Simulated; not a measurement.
# BeB2P4: a trial structure relaxed

Aim: relax BeB2P4 from this start, K2NiF4 type (I4/mmm, No. 139), and see where it ends.

Program: an electronic-structure code. Level of theory: DFT PBE, scalar-relativistic, plane waves, PAW. These are calculated values, not measurements.

## Step 1: The structure to begin with

Symmetry: I4/mmm, No. 139, tetragonal system. Conventional cell: a = 3.739 Å, b = 3.739 Å, c = 12.193 Å, α = 90.00°, β = 90.00°, γ = 90.00°. Be (site symmetry 4/mmm) has 6 P at 1.87 Å in its first shell of neighbours. B (site symmetry 4mm) is surrounded by 9 P at 2.44 to 2.65 Å. P (site symmetry mmm) has 2 Be at 1.87 Å in its first shell of neighbours. Around P (site symmetry 4mm) lie 1 Be at 1.87 Å.

Coordinates:

```cif
data_structure
_symmetry_space_group_name_H-M 'I4/mmm'
_symmetry_Int_Tables_number 139
_cell_length_a 3.7387
_cell_length_b 3.7387
_cell_length_c 12.1933
_cell_angle_alpha 90.000
_cell_angle_beta 90.000
_cell_angle_gamma 90.000
_cell_volume 170.43
loop_
_atom_site_label
_atom_site_type_symbol
_atom_site_symmetry_multiplicity
_atom_site_Wyckoff_symbol
_atom_site_fract_x
_atom_site_fract_y
_atom_site_fract_z
_atom_site_occupancy
Be1 Be 2 a 0.00000 0.00000 0.00000 1
B1 B 4 e 0.00000 0.00000 0.35377 1
P1 P 4 c 0.00000 0.50000 0.00000 1
P2 P 4 e 0.00000 0.00000 0.15331 1
```

## Step 2: Probe: one point at the start

File input.yaml:

```yaml
crystal:
  lattice:
    - [-1.8693317437, 1.8693317437, 6.0966393873]
    - [1.8693317437, -1.8693317437, 6.0966393873]
    - [1.8693317437, 1.8693317437, -6.0966393873]
  atoms:
    - { symbol: Be, position: [0.0, 0.0, 0.0] }
    - { symbol: B, position: [0.35377, 0.35377, 0.0] }
    - { symbol: B, position: [0.64623, 0.64623, 0.0] }
    - { symbol: P, position: [0.5, 0.0, 0.5] }
    - { symbol: P, position: [0.0, 0.5, 0.5] }
    - { symbol: P, position: [0.15331, 0.15331, 0.0] }
    - { symbol: P, position: [0.84669, 0.84669, 0.0] }
basis:
  ecutwfc: 420
kpoints:
  mp_grid: { grid: [6, 6, 6] }
hamiltonian:
  xc: pbe
scf:
  occupations: { method: gaussian, width: 0.1 }
  lower_state_search: "off"
output:
  forces: true
  stress: true
  eigenvalues: true
```

Command:

```console
$ dft run input.yaml --threads 1 --pin off --max-ram 2560MiB --backend cpu --events-out ev --progress --plain --runs-dir out
```

The program printed (excerpt; [...] marks lines left out):

```text
Warning: RAYON_NUM_THREADS=1 ignored (pool sized by the plan → 1); use --threads N
[...]
Pseudopotentials: kind: paw
Pseudopotential: Be, paw, valence charge 2, recommended cutoff 420 eV (normal), Be.paw
Pseudopotential: B, paw, valence charge 3, recommended cutoff 420 eV (normal), B.paw
Pseudopotential: P, paw, valence charge 5, recommended cutoff 420 eV (normal), P.paw
Functional definition: PBE
[...]
Crystal: 7 atoms, lattice volume = 85.216 Å³
Basis set: ecut = 420 eV, 1649 PW (Γ), FFT grids on a1+a3, a2+a3, a3, exchange–correlation on 50×50×90 points (8 copies of the dense FFT grid, shifted against one another)
Bands: 21, of which v1, the nominal top of the filled ones, is band 14 counted from 1 (13 counted from 0)
[...]
  atom   2  B     -0.00000000     0.00000000    -0.56556180
  atom   3  B      0.00000000     0.00000000     0.56556180
  atom   4  P      0.00000000     0.00000000     0.00000000
  atom   5  P      0.00000000    -0.00000000     0.00000000
  atom   6  P     -0.00000000    -0.00000000     5.42513089
  atom   7  P      0.00000000     0.00000000    -5.42513089
[...]
--- Stress (GPa, compression-positive) ---
       14.415536       0.000000       0.000000
        0.000000      14.415536      -0.000000
        0.000000      -0.000000      21.589777
  P = ⅓ Tr σ = 16.8069 GPa (168.069 kbar)
--- Band table (eV; the first three rows and the last of 30) ---
  k-point 0: bands = ["-7.0000", "-3.0029", "-0.9543", "1.7173", "1.7173", "1.9330", "4.5308", "4.5490", "6.1810", "6.1810", "7.2023", "8.5522", "9.2059", "9.6857", "9.7999", "9.7999", "10.7243", "10.7243", "12.6168", "14.2345", "14.3490"]
[...]
```

Wall time 4.1 s (1 thread of Arm Neoverse V1, shared host); peak memory 0.33 GiB.

The probe gives pressure 16.8 GPa, largest force 5.43 eV/Å, gap on this mesh none (metal). Stress or forces are large, so a loose relaxation on a coarse mesh comes first.

[end of part 1 of 3]
